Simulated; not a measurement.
**ClGe2H4: comparison of dispersion corrections in Python**

The task is a comparison of dispersion corrections, for ClGe2H4.

All numbers are computed with the Python package of the program. The levels of theory stand in the script.

### Step 1. The structure

Bond lengths: Cl1–Ge2 2.113 Å, Ge2–Ge3 2.388 Å, Ge2–H4 1.567 Å, Ge3–H5 1.538 Å, Ge3–H6 1.556 Å, Ge3–H7 1.610 Å. Angles: Cl1–Ge2–Ge3 109.8°, Cl1–Ge2–H4 111.4°, Ge3–Ge2–H4 108.3°, Ge2–Ge3–H5 110.3°, Ge2–Ge3–H6 110.3°, Ge2–Ge3–H7 108.8°, H5–Ge3–H6 110.8°, H5–Ge3–H7 108.8°, H6–Ge3–H7 107.7°.

No structure file is read: the coordinates are typed or built in the script.

### Step 2. Script

Contents of disp.py:

```python
"""Dispersion corrections for ClGe2H4."""

import dft as az

GEOMETRY = """
Cl   -2.41670   -1.42670   -0.27010
Ge   -0.30430   -1.39650   -0.23310
Ge    0.47050    0.86080   -0.16150
H     0.25730   -2.14960    1.02150
H     0.01900    1.61970   -1.42100
H    -0.04420    1.56840    1.12470
H     2.07960    0.85600   -0.10600
"""


def main() -> None:
    molecule = az.Crystal.molecule()
    for line in GEOMETRY.strip().splitlines():
        symbol, *xyz = line.split()
        molecule = molecule.atom(symbol, [float(v) for v in xyz])

    job = (
        molecule.calculation()
        .basis(gaussian="def2-SVP")
        .spin("collinear", total=1)
    )
    for name in ["pbe", "blyp"]:
        for correction in ("d3bj", "d4"):
            summary = job.functional(name, dispersion=correction).run(threads=1, backend="cpu").report
            print(f"{name:8s} {correction:5s} total {summary['free_energy_ev']:.5f} eV, of which dispersion {1000 * summary['dispersion']['energy']['ev']:.2f} meV")


if __name__ == "__main__":
    main()
```

### Step 3. The calls as engine input

The package turns the script's settings into the engine's input (first run):

```yaml
crystal:
  periodic: [false, false, false]
  atoms:
    - { symbol: Cl, position_ang: [-2.4167, -1.4267, -0.2701] }
    - { symbol: Ge, position_ang: [-0.3043, -1.3965, -0.2331] }
    - { symbol: Ge, position_ang: [0.4705, 0.8608, -0.1615] }
    - { symbol: H, position_ang: [0.2573, -2.1496, 1.0215] }
    - { symbol: H, position_ang: [0.019, 1.6197, -1.421] }
    - { symbol: H, position_ang: [-0.0442, 1.5684, 1.1247] }
    - { symbol: H, position_ang: [2.0796, 0.856, -0.106] }
basis:
  gaussian:
    orbitals: def2-SVP
hamiltonian:
  xc: pbe
  dispersion: d3bj
magnetization:
  spin_polarized: true
  initial_magnetization: 1.0
```

### Step 4. Running it

Command:

```console
$ python disp.py
```

Standard output:

```text
pbe      d3bj  total -125583.82523 eV, of which dispersion -158.68 meV
pbe      d4    total -125583.82989 eV, of which dispersion -163.33 meV
blyp     d3bj  total -125609.03612 eV, of which dispersion -372.28 meV
blyp     d4    total -125609.00974 eV, of which dispersion -345.90 meV
```

Run time: 19 s. Hardware: 1 thread of Arm Neoverse V1, shared host; peak memory 0.21 GiB.

### Step 5. What changed from run to run

The engine's inputs for the other runs:

Run 2, against run 1:

```diff
@@ -16 +16 @@
-  dispersion: d3bj
+  dispersion: d4
```

Run 3, against run 1:

```diff
@@ -15 +15 @@
-  xc: pbe
+  xc: blyp
```

Run 4, against run 1:

```diff
@@ -15,2 +15,2 @@
-  xc: pbe
-  dispersion: d3bj
+  xc: blyp
+  dispersion: d4
```

### Step 6. Run by run

From the records of these 4 runs:

```csv
run,functional,dispersion,energy (eV),<S²>,SCF cycles,CPU time (s)
1,pbe,d3bj,-125583.8252,0.75,16,4.6
2,pbe,d4,-125583.8299,0.75,16,4.5
3,blyp,d3bj,-125609.0361,0.75,17,4.6
4,blyp,d4,-125609.0097,0.75,17,4.6
```

Totals hang on method, basis and potentials, so only like runs compare.

### Step 7. Results

```
         quantity                   value
dispersion energy  -372.28 to -158.68 meV
    runs compared                       4
```

What this shows: The dispersion term depends on the functional it is damped for, so it isn't a property of the molecule alone. All 4 runs converged, in 16 to 17 cycles. Notes:
- The geometry is a force-field or estimated start, not a minimum of this method, and the basis set is short of its limit. D4 holds the three-body term, and d3bj doesn't.
